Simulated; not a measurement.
# (110) slab of zincblende AlAs, 18.1 Å thick as cut, bare faces, part 2 of 2

unnamed code, PAW. The steps go on from the part before.

## (3) HSE06 on the final geometry

The input, in.yaml:

```yaml
crystal:
  lattice:
    - [2.837049, -2.837049, 0.000000]
    - [0.000000, 0.000000, 5.674099]
    - [-21.959110, -21.959110, 0.000000]
  atoms:
    - { symbol: Al, position: [0.999078, 0.015600, 0.729231] }
    - { symbol: Al, position: [0.998570, 0.009268, 0.467975] }
    - { symbol: Al, position: [0.997956, 0.933532, 0.225404] }
    - { symbol: Al, position: [0.998849, 0.010433, 0.597457] }
    - { symbol: Al, position: [0.998061, 0.010623, 0.339192] }
    - { symbol: Al, position: [0.499028, 0.510199, 0.660723] }
    - { symbol: Al, position: [0.498380, 0.510766, 0.402462] }
    - { symbol: Al, position: [0.499684, 0.432840, 0.774526] }
    - { symbol: Al, position: [0.498626, 0.509211, 0.531938] }
    - { symbol: Al, position: [0.498311, 0.516244, 0.270682] }
    - { symbol: As, position: [0.999038, 0.257417, 0.662516] }
    - { symbol: As, position: [0.998395, 0.260635, 0.403528] }
    - { symbol: As, position: [0.999601, 0.229822, 0.798135] }
    - { symbol: As, position: [0.998616, 0.259301, 0.532571] }
    - { symbol: As, position: [0.998276, 0.265342, 0.274539] }
    - { symbol: As, position: [0.498837, 0.760321, 0.596400] }
    - { symbol: As, position: [0.498097, 0.757848, 0.337415] }
    - { symbol: As, position: [0.499096, 0.764703, 0.725385] }
    - { symbol: As, position: [0.498590, 0.759389, 0.467361] }
    - { symbol: As, position: [0.497951, 0.730481, 0.201793] }
kpoints:
  mp_grid: { grid: [4, 3, 1] }
hamiltonian:
  xc: hse06
scf:
  occupations: { method: fermi_dirac, width: 0.01 }
output:
  forces: true
  eigenvalues: true
  populations: true
  eigenstates: { kpoints: [[0, 0, 0]], e_range: [-4.0, 4.0], localisation: true }
```

Started as:

```console
$ dft run in.yaml --threads 4 --pin off --max-ram 38950MiB --runs-dir r --events-out ev --progress --plain --backend cuda --devices 0, --max-vram 37GiB
```

The program printed:

```text
Pseudopotentials: kind: paw
Functional definition: HSE06
  parameter a = 0.25
  parameter omega = 0.11/bohr
  exchange = pbe_x - a*pbe_x_sr(omega) + a*exact_x_sr(omega)
  correlation = pbe_c
Crystal: 20 atoms, lattice volume = 706.982 Å³
Basis set: ecut = 420 eV, 13941 PW (Γ), exchange–correlation on 54×80×432 points (8 copies of the dense FFT grid, shifted against one another)
Bands: 110, of which v1, the nominal top of the filled ones, is band 90 counted from 1 (89 counted from 0)
Symmetry: 1 space group operations
Space group: P1 (ITA 1), of the structure as read, at distance tolerance 8.9e-5 Å
k-points: 7 of 12 (time reversal used)
Non-local potential: Al, projectors of the file, l = 0: 2, l = 1: 2, l = 2: 1
Non-local potential: As, projectors of the file, l = 0: 2, l = 1: 2, l = 2: 3, l = 3: 1
PAW form: soft (Blöchl's): semilocal exchange-correlation on the pseudo side does not see the compensation charge
PAW frozen core: Al, regenerated for the run's functional, and the local potential with it (the file was generated under x = pbe(κ = 0.804, μ = 0.2195149727645171), c = pbe(β = 0.06672455060314922))
PAW frozen core: As, regenerated for the run's functional, and the local potential with it (the file was generated under x = pbe(κ = 0.804, μ = 0.2195149727645171), c = pbe(β = 0.06672455060314922))
PAW one-centre angular grid: Al, 110 points (default); XC on 64 Gauss nodes
PAW one-centre angular grid: As, 590 points (default); XC on 64 Gauss nodes
Initial density: superposition of atomic densities (neutral atoms: chi_scale 0, normalization atom), corrected by the library's trained network
Initial wavefunctions: pseudopotential atomic-orbital guess
Functional: x = pbe(κ = 0.804, μ = 0.2195149727645171), c = pbe(β = 0.06672455060314922), warm-up for x = pbe(κ = 0.804, μ = 0.2195149727645171) + 0.25 (exact − pbe) at short range (hse, ω = 0.20786987370883472 Å⁻¹), c = pbe(β = 0.06672455060314922); HSE06 as pw.x's `hse` composes it (authors' and Libxc's form: `xc: wpbeh`)
SCF iter   1: F=—  HF=-53943.826496 eV  |F-HF|=—  |Δ(HF+E_count)|=         —  Δρ=1.36e-3  dr2=4.61e-2  ethr=1.77e-3  ⟨swp⟩=16.0  Hψ=3599  notcnv=2
preconditioner: auto → none  [insulator: Δε(μ)=0.941 eV  Ē_g=8.129 eV  σ=0.010 eV  W_gap=1.00  n_scr=132 (ndim 8)  ℏωp=12.5 eV  f_vac=0.335  D(μ)=0.00/eV (n_scr^D=0)]
SCF iter   2: F=—  HF=-53943.845635 eV  |F-HF|=—  |Δ(HF+E_count)|=   1.91e-2  Δρ=1.32e-3  dr2=1.62e-1  ethr=2.56e-5  ⟨swp⟩=9.7  Hψ=2521  notcnv=0  defer=2
SCF iter   3: F=—  HF=-53943.829521 eV  |F-HF|=—  |Δ(HF+E_count)|=   1.61e-2  Δρ=6.48e-4  dr2=4.42e-2  ethr=2.56e-5  ⟨swp⟩=8.6  Hψ=2303  notcnv=0  defer=1
SCF iter   4: F=—  HF=-53943.826540 eV  |F-HF|=—  |Δ(HF+E_count)|=   2.98e-3  Δρ=3.59e-4  dr2=9.21e-3  ethr=2.45e-5  ⟨swp⟩=8.4  Hψ=2068  notcnv=0  defer=14
iter 5 solved again at ethr=2.59e-7 eV; its pass at ethr=5.12e-6 eV (dr2=4.66e-4 eV) is discarded
SCF iter   5: F=—  HF=-53943.825603 eV  |F-HF|=—  |Δ(HF+E_count)|=   9.37e-4  Δρ=1.80e-4  dr2=4.56e-4  ethr=2.59e-7  ⟨swp⟩=3.3  Hψ=3445  notcnv=0  defer=2
SCF iter   6: F=-53943.825802 eV  HF=-53943.825790 eV  |F-HF|=1.19e-5  |Δ(HF+E_count)|=   1.87e-4  Δρ=6.58e-5  dr2=4.41e-5  ethr=2.53e-7  ⟨swp⟩=5.3  Hψ=1627  notcnv=0  defer=6
SCF 1 stopped early in 6 iterations: F = -53943.825802 eV  dr2 = 4.41e-5
Initial density: handed on by an earlier stage of this run
Initial wavefunctions: those handed on with the density
Functional: x = pbe(κ = 0.804, μ = 0.2195149727645171) + 0.25 (exact − pbe) at short range (hse, ω = 0.20786987370883472 Å⁻¹), c = pbe(β = 0.06672455060314922); HSE06 as pw.x's `hse` composes it (authors' and Libxc's form: `xc: wpbeh`)
Exchange kernel: α = 0.2500, screened, ω = 0.2079 Å⁻¹, Wigner–Seitz truncation, v(0) = 1040.4745 eV·Å³, q-mesh 4×3×1, nearest image of the exchange supercell L = 16.05 Å, pair-density grid 20×24×125, without the augmentation charges, whose exchange is taken in its separable form by FFT convolution over the k-point mesh (sized by the pseudopotential files, 27×40×216 at the most), smooth part of the [...]
Frozen-core exchange: fock
SCF iter   1: F=—  HF=-53960.846272 eV  |F-HF|=—  |Δ(HF+E_count)|=         —  Δρ=3.45e-3  dr2=7.24e-2  ethr=2.45e-7  ⟨swp⟩=15.9  Hψ=4805  notcnv=0
preconditioner: auto → none  [insulator: Δε(μ)=1.607 eV  Ē_g=9.352 eV  σ=0.010 eV  W_gap=1.00  n_scr=132 (ndim 8)  ℏωp=12.5 eV  f_vac=0.334  D(μ)=0.00/eV (n_scr^D=0)]
SCF iter   2: F=—  HF=-53960.768003 eV  |F-HF|=—  |Δ(HF+E_count)|=   7.83e-2  Δρ=1.73e-3  dr2=3.23e-2  ethr=2.45e-7  ⟨swp⟩=7.9  Hψ=3596  notcnv=0  defer=8
SCF iter   3: F=—  HF=-53960.769632 eV  |F-HF|=—  |Δ(HF+E_count)|=   1.63e-3  Δρ=9.90e-4  dr2=5.38e-2  ethr=2.45e-7  ⟨swp⟩=7.7  Hψ=3036  notcnv=0
SCF iter   4: F=—  HF=-53960.763072 eV  |F-HF|=—  |Δ(HF+E_count)|=   6.56e-3  Δρ=6.65e-4  dr2=8.50e-3  ethr=2.45e-7  ⟨swp⟩=6.9  Hψ=2871  notcnv=0
SCF iter   5: F=—  HF=-53960.807785 eV  |F-HF|=—  |Δ(HF+E_count)|=   4.47e-2  Δρ=6.63e-4  dr2=2.88e-3  ethr=2.45e-7  ⟨swp⟩=6.9  Hψ=3391  notcnv=0  defer=8
SCF iter   6: F=—  HF=-53960.807018 eV  |F-HF|=—  |Δ(HF+E_count)|=   7.67e-4  Δρ=2.07e-4  dr2=2.87e-4  ethr=2.45e-7  ⟨swp⟩=4.9  Hψ=2437  notcnv=0
SCF iter   7: F=—  HF=-53960.806985 eV  |F-HF|=—  |Δ(HF+E_count)|=   3.30e-5  Δρ=8.41e-5  dr2=2.04e-4  ethr=1.20e-7  ⟨swp⟩=3.0  Hψ=1524  notcnv=0
SCF iter   8: F=—  HF=-53960.807807 eV  |F-HF|=—  |Δ(HF+E_count)|=   8.22e-4  Δρ=6.47e-5  dr2=1.15e-4  ethr=5.84e-8  ⟨swp⟩=5.6  Hψ=2208  notcnv=0  defer=1
SCF iter   9: F=-53960.807786 eV  HF=-53960.807789 eV  |F-HF|=2.45e-6  |Δ(HF+E_count)|=   1.83e-5  Δρ=1.70e-5  dr2=6.97e-6  ethr=5.84e-8  ⟨swp⟩=3.0  Hψ=1446  notcnv=0
SCF 2 stopped early in 9 iterations: F = -53960.807786 eV  dr2 = 6.97e-6
  Residual-converged pass: ⟨swp⟩=5.0  Hψ=2434  notcnv=0  max |occ|·‖R‖ = 6.4e-6 eV (tolerance 6.7e-6 eV)  dr2=7.02e-6  dr2_onsite=6.65e-7  max |Δocc| = 0.0e0
[... from here the SCF cycle lines were not kept, up to the last twenty ...]
hybrid outer 1: dexx = +5.279e-2 eV, tail = 3.92e-4 eV
SCF iter   1: F=—  HF=-53960.810063 eV  |F-HF|=—  |Δ(HF+E_count)|=         —  Δρ=3.11e-5  dr2=7.23e-6  ethr=1.09e-6  ⟨swp⟩=7.1  Hψ=1736  notcnv=0
preconditioner: auto → none  [insulator: Δε(μ)=1.604 eV  Ē_g=9.348 eV  σ=0.010 eV  W_gap=1.00  n_scr=132 (ndim 8)  ℏωp=12.5 eV  f_vac=0.335  D(μ)=0.00/eV (n_scr^D=0)]
SCF iter   2: F=—  HF=-53960.810069 eV  |F-HF|=—  |Δ(HF+E_count)|=   6.07e-6  Δρ=1.27e-5  dr2=4.15e-6  ethr=3.81e-9  ⟨swp⟩=4.0  Hψ=2690  notcnv=0
SCF iter   3: F=—  HF=-53960.810068 eV  |F-HF|=—  |Δ(HF+E_count)|=   7.58e-7  Δρ=7.26e-6  dr2=1.26e-6  ethr=2.10e-9  ⟨swp⟩=3.3  Hψ=1510  notcnv=0
SCF iter   4: F=—  HF=-53960.810068 eV  |F-HF|=—  |Δ(HF+E_count)|=   2.07e-7  Δρ=4.53e-6  dr2=4.42e-7  ethr=4.90e-10  ⟨swp⟩=3.1  Hψ=1624  notcnv=0
SCF iter   5: F=—  HF=-53960.810071 eV  |F-HF|=—  |Δ(HF+E_count)|=   2.80e-6  Δρ=4.25e-6  dr2=9.70e-8  ethr=5.72e-11  ⟨swp⟩=7.7  Hψ=3183  notcnv=0  defer=13
SCF iter   6: F=—  HF=-53960.810071 eV  |F-HF|=—  |Δ(HF+E_count)|=   2.74e-8  Δρ=3.70e-7  dr2=9.27e-9  ethr=4.84e-11  ⟨swp⟩=4.3  Hψ=1644  notcnv=0  defer=8
SCF iter   7: F=-53960.810071 eV  HF=-53960.810071 eV  |F-HF|=3.28e-9  |Δ(HF+E_count)|=   6.02e-8  Δρ=5.23e-7  dr2=3.09e-9  ethr=2.96e-12 (applied; sched 1.53e-12)  ⟨swp⟩=7.7  Hψ=2449  notcnv=0  defer=12
SCF 3 converged in 7 iterations: F = -53960.810071 eV  dr2 = 3.09e-9
  Residual-converged pass: ⟨swp⟩=2.1  Hψ=1399  notcnv=0  max |occ|·‖R‖ = 1.3e-6 eV (tolerance 1.4e-6 eV)  dr2=3.09e-9  dr2_onsite=2.46e-9  max |Δocc| = 0.0e0
hybrid outer 2: dexx = +3.849e-6 eV, tail = 1.21e-7 eV, Δε = 2.39e-3 eV (about 8.53e-5 eV left of the loop's levels), ΔF = 1.83e-3 eV/Å (tail 6.10e-4)
NSCF: frozen V_eff on 1 k-points
hybrid SCF converged: 2 outer / 16 inner (+6 warm-up), last move |dexx| = 3.85e-6 eV, tail = 1.21e-7 eV
Stability not checked: this state was not tested for a lower state beside it, because the functional holds exact exchange (a hybrid, or Hartree-Fock), whose exchange loop this test does not read (fock_operator; see scf.lower_state_search)
Free energy (F): -53960.810071 eV
Harris-Foulkes:  -53960.810071 eV  (|F-HF|=3.28e-9)
Internal energy: -53960.810071 eV  (E = F + TS)
E sigma→0 (E₀):  -53960.810071 eV
Fermi energy:    2.513473 eV
--- Per-component energies (eV) ---
  E_band       = -3852.238858
  E_kinetic    = 1253.598781
  E_local      = -103943.782367  (includes V_loc(G=0)·N_el)
  E_nonlocal   = -6610.245094
  E_hartree    = 52353.235421
  E_xc         = -963.619429
  E_vxc        = -872.828808  (∫ρ·V_xc dr)
  E_exx        = -648.375264  (= α·E_x^exact, valence–valence)
  E_paw        = -22605.515732  (= ΣΔE_a)
  E_vpaw       = 2911.292803  (= ΣTr[D̂ρ^β])
  E_aug_tail   = 0.000059  (compensation charges beyond the density's cutoff)
  E_ewald      = 27211.944472
  E_core_change = -8.050919  (= ΣΔE_core)
  E_smearing   = -0.000000  (= −TS)
  E_closure    = 0.000001  (closes the sum)
  Σ components = -53960.810071   (vs F -53960.810071, Δ=7.28e-12)
--- Forces (eV/Å), atoms counted from 1 ---
  atom   1  Al    -0.02322459    -0.02538267    -0.05275666
  atom   2  Al     0.00260762     0.00199490     0.00319521
  atom   3  Al     0.08117656     0.08097157     0.00809758
  atom   4  Al     0.00312731     0.00381031    -0.00828857
  atom   5  Al    -0.00437206    -0.00708262     0.01505735
  atom   6  Al     0.00576600     0.00552677     0.01246536
  atom   7  Al    -0.00290028    -0.00369870    -0.01177069
  atom   8  Al    -0.08255535    -0.07729542     0.01018045
  atom   9  Al    -0.00276466    -0.00267380    -0.00087196
  atom  10  Al     0.02138085     0.02438406    -0.05534272
  atom  11  As     0.00426326     0.00525660     0.01675018
  atom  12  As    -0.00366167    -0.00247609    -0.00256201
  atom  13  As     0.07243811     0.07203995     0.07856759
  atom  14  As    -0.00187985    -0.00331125     0.00635441
  atom  15  As    -0.00065793    -0.00007114    -0.06235856
  atom  16  As     0.00312225     0.00266682    -0.00067968
  atom  17  As    -0.00335749    -0.00412911     0.01762280
  atom  18  As    -0.00043538    -0.00175820    -0.06088094
  atom  19  As     0.00213601     0.00401326     0.00737271
  atom  20  As    -0.07016159    -0.07277770     0.07982378
  max |Σ_I F_I| component: 4.71e-5 eV/Å
--- Band table (eV; the first three rows and the last of 7) ---
  k-point 0: bands = ["-36.0905", "-36.0902", "-36.0793", "-36.0791", "-36.0746", "-36.0744", "-36.0602", "-36.0599", "-36.0530", "-36.0528", "-36.0272", "-36.0268", "-36.0227", "-36.0223", "-36.0211", "-36.0207", "-36.0165", "-36.0154", "-36.0136", "-36.0134", "-36.0131", "-36.0129", "-36.0126", "-36.0116", "-36.0107", "-36.0103", "-36.0073", "-36.0070", "-36.0043", "-36.0037", "-36.0035", "-36.0033", "-36.0028", "-36.0026", "-36.0020", "-36.0013", "-35.9943", "-35.9941", "-35.9937", "-35.9935", "-35.6612", "-35.6611", "-35.6479", "-35.6477", "-35.6308", "-35.6307", "-35.6170", "-35.6169", "-35.6105", "-35.6104", "-11.2167", "-11.0271", "-10.7274", "-10.3157", "-9.8389", "-9.4501", "-9.1931", "-9.0871", "-8.9983", "-8.9942", "-4.1588", "-4.0254", "-3.8134", "-3.5013", "-3.0004", "-2.4918", "-2.1881", "-1.8635", "-1.5305", "-1.4941", "-1.2347", "-0.7203", "-0.6768", "-0.5820", "-0.4901", "-0.4124", "-0.1515", "0.1364", "0.2131", "0.3616", "0.6385", "0.9428", "1.0066", "1.1185", "1.3071", "1.5240", "1.5322", "1.6069", "1.6709", "1.7147", "3.9061", "4.1312", "4.4985", "4.5552", "4.7374", "5.0842", "5.1847", "5.3369", "5.6748", "5.9614", "6.0938", "6.1566", "6.6142", "6.7602", "6.8522", "6.9301", "6.9786", "6.9826", "7.1193", "7.2377"]
  k-point 1: bands = ["-36.0904", "-36.0902", "-36.0793", "-36.0791", "-36.0746", "-36.0744", "-36.0602", "-36.0599", "-36.0530", "-36.0528", "-36.0272", "-36.0268", "-36.0227", "-36.0223", "-36.0211", "-36.0207", "-36.0164", "-36.0156", "-36.0136", "-36.0134", "-36.0131", "-36.0129", "-36.0125", "-36.0118", "-36.0106", "-36.0103", "-36.0073", "-36.0070", "-36.0043", "-36.0037", "-36.0035", "-36.0033", "-36.0028", "-36.0026", "-36.0019", "-36.0013", "-35.9943", "-35.9941", "-35.9937", "-35.9935", "-35.6612", "-35.6611", "-35.6479", "-35.6477", "-35.6308", "-35.6307", "-35.6170", "-35.6169", "-35.6105", "-35.6104", "-10.8235", "-10.6515", "-10.3918", "-10.0639", "-9.8083", "-9.7534", "-9.6923", "-9.6204", "-9.3682", "-9.3629", "-4.1397", "-4.0023", "-3.7930", "-3.4668", "-3.2297", "-3.0308", "-2.5189", "-1.8257", "-1.2454", "-0.7326", "-0.6046", "-0.4657", "-0.2624", "-0.1666", "-0.0201", "0.1223", "0.1927", "0.4382", "0.4690", "0.5657", "0.7538", "0.9073", "0.9117", "0.9462", "0.9716", "1.0394", "1.0563", "1.0596", "1.2901", "1.3020", "4.3977", "4.5526", "4.8581", "4.9455", "5.0143", "5.1796", "5.2102", "5.3342", "5.5388", "5.7661", "5.8252", "6.1289", "6.4254", "6.4271", "6.8565", "6.9164", "7.1520", "7.1694", "7.3335", "7.3487"]
  k-point 2: bands = ["-36.0904", "-36.0902", "-36.0793", "-36.0791", "-36.0748", "-36.0745", "-36.0595", "-36.0593", "-36.0532", "-36.0529", "-36.0272", "-36.0268", "-36.0225", "-36.0221", "-36.0213", "-36.0209", "-36.0164", "-36.0156", "-36.0132", "-36.0131", "-36.0127", "-36.0126", "-36.0126", "-36.0118", "-36.0108", "-36.0104", "-36.0070", "-36.0067", "-36.0040", "-36.0037", "-36.0035", "-36.0034", "-36.0027", "-36.0025", "-36.0021", "-36.0014", "-35.9944", "-35.9942", "-35.9935", "-35.9933", "-35.6608", "-35.6607", "-35.6480", "-35.6478", "-35.6309", "-35.6308", "-35.6170", "-35.6169", "-35.6103", "-35.6102", "-10.7776", "-10.5951", "-10.3114", "-9.9307", "-9.5056", "-9.1929", "-9.0909", "-9.0666", "-8.8801", "-8.8762", "-3.8940", "-3.8443", "-3.7865", "-3.6386", "-3.2653", "-2.8163", "-2.3723", "-1.9067", "-1.8576", "-1.7923", "-1.6873", "-1.5083", "-1.3402", "-1.1166", "-1.0251", "-0.9565", "-0.9399", "-0.6650", "-0.5517", "-0.3851", "-0.1858", "-0.1160", "0.1531", "0.1583", "0.4060", "0.5015", "0.6612", "0.8178", "1.0756", "1.4050", "4.3819", "4.4613", "5.0101", "5.1968", "5.3076", "5.5783", "5.6817", "5.6829", "6.0298", "6.0627", "6.1152", "6.1308", "6.3537", "6.4978", "6.7375", "6.7397", "7.4276", "7.4749", "7.4784", "7.6668"]
  k-point 6: bands = ["-36.0904", "-36.0902", "-36.0792", "-36.0790", "-36.0749", "-36.0747", "-36.0589", "-36.0586", "-36.0533", "-36.0530", "-36.0272", "-36.0268", "-36.0222", "-36.0218", "-36.0214", "-36.0210", "-36.0163", "-36.0157", "-36.0129", "-36.0128", "-36.0127", "-36.0123", "-36.0122", "-36.0120", "-36.0109", "-36.0105", "-36.0067", "-36.0065", "-36.0038", "-36.0036", "-36.0036", "-36.0031", "-36.0025", "-36.0023", "-36.0021", "-36.0016", "-35.9945", "-35.9943", "-35.9932", "-35.9930", "-35.6603", "-35.6602", "-35.6481", "-35.6479", "-35.6311", "-35.6310", "-35.6170", "-35.6169", "-35.6102", "-35.6100", "-9.6834", "-9.6825", "-9.5386", "-9.5380", "-9.3416", "-9.3410", "-9.1490", "-9.1480", "-8.7053", "-8.7051", "-4.2063", "-4.2060", "-4.0214", "-4.0207", "-3.8962", "-3.8954", "-3.7323", "-3.7318", "-3.5903", "-3.5897", "-1.5163", "-1.5153", "-1.4238", "-1.4235", "-0.9944", "-0.9934", "-0.8060", "-0.8058", "-0.4195", "-0.4188", "-0.1273", "-0.1266", "0.1354", "0.1358", "0.3673", "0.3684", "0.6924", "0.6933", "1.1392", "1.1394", "4.1993", "4.1995", "5.2220", "5.2227", "5.3622", "5.3636", "5.4455", "5.4463", "5.6349", "5.6358", "6.3200", "6.3206", "6.9172", "6.9199", "7.2034", "7.2042", "7.4859", "7.4866", "7.5696", "7.5715"]
--- Löwdin populations: 20 sites ---
  site symbol       q [e]
     0     Al      2.6061
     1     Al      2.5725
     2     Al      2.4613
     3     Al      2.5719
     4     Al      2.5884
     5     Al      2.5883
     6     Al      2.5719
     7     Al      2.4613
     8     Al      2.5724
     9     Al      2.6061
    10     As     15.3796
    11     As     15.3680
    12     As     15.3862
    13     As     15.3727
    14     As     15.3747
    15     As     15.3680
    16     As     15.3796
    17     As     15.3747
    18     As     15.3728
    19     As     15.3862
  spilling = 0.003540 (of n_electrons = 180.000000)
```

It took 30 s on 1 × data-centre GPU with 4 threads, shared host; peak host memory 2.6 GiB.

Spacing of the frontier levels at a 4×3×1 mesh: 1.60 eV (1.715 to 3.319 eV).

The largest force by HSE06 is 0.13 eV/Å, on As13: the geometry is not this level's minimum.

Planar mean of the electrostatic potential energy along c, from the vacuum level:

| z (Å) | v (eV) |
| --- | --- |
| 0.00 | 0.00 |
| 0.58 | 0.00 |
| 1.01 | 0.00 |
| 1.58 | 0.00 |
| 2.16 | 0.00 |
| 2.59 | 0.00 |
| 3.16 | 0.00 |
| 3.74 | -0.02 |
| 4.17 | -0.07 |
| 4.74 | -0.34 |
| 5.18 | -1.13 |
| 5.75 | -3.96 |
| 6.33 | -5.66 |
| 6.76 | -7.13 |
| 7.33 | -6.28 |
| 7.91 | -8.23 |
| 8.34 | -7.61 |
| 8.91 | -7.20 |
| 9.49 | -4.87 |
| 9.92 | -6.77 |
| 10.50 | -6.93 |
| 11.07 | -7.02 |
| 11.50 | -5.00 |
| 12.08 | -7.30 |
| 12.51 | -6.98 |
| 13.08 | -6.95 |
| 13.66 | -5.37 |
| 14.09 | -7.23 |
| 14.66 | -7.06 |
| 15.24 | -6.26 |
| 15.67 | -5.42 |
| 16.25 | -7.23 |
| 16.82 | -7.18 |
| 17.25 | -6.19 |
| 17.83 | -6.27 |
| 18.40 | -7.02 |
| 18.83 | -7.26 |
| 19.41 | -5.35 |
| 19.84 | -6.31 |
| 20.42 | -7.04 |
| 20.99 | -7.10 |
| 21.42 | -5.22 |
| 22.00 | -6.83 |
| 22.57 | -7.35 |
| 23.00 | -8.24 |
| 23.58 | -6.57 |
| 24.15 | -7.07 |
| 24.59 | -6.32 |
| 25.16 | -4.29 |
| 25.74 | -1.72 |
| 26.17 | -0.50 |
| 26.74 | -0.10 |
| 27.17 | -0.03 |
| 27.75 | -0.01 |
| 28.32 | 0.00 |
| 28.75 | 0.00 |
| 29.33 | 0.00 |
| 29.90 | 0.00 |
| 30.34 | 0.00 |
| 30.91 | 0.00 |

The top filled level lies 5.83 eV and the lowest empty level 4.22 eV below the vacuum level.

## (4) Results

This closing draws on all 2 parts.

| level | time | k points | top filled to lowest empty (eV) | top filled below vacuum (eV) |
| --- | --- | --- | --- | --- |
| PBEsol, relaxation | 11 s (GPU) | 6×4×1 | 0.91 | 5.35 |
| HSE06 | 30 s (GPU) | 4×3×1 | 1.60 | 5.83 |

```
     quantity                             value
   relaxation  5 recorded steps, 1.55 eV gained
largest shift                      0.66 Å (Al3)
   mean bonds                     Al–As 2.456 Å
```

**In words.** Relaxation gains 1.55 eV, with shifts up to 0.66 Å (Al3). Rows on different k points differ by sampling as well as by level. No spin–orbit coupling is included; with elements this heavy it would shift the edges.
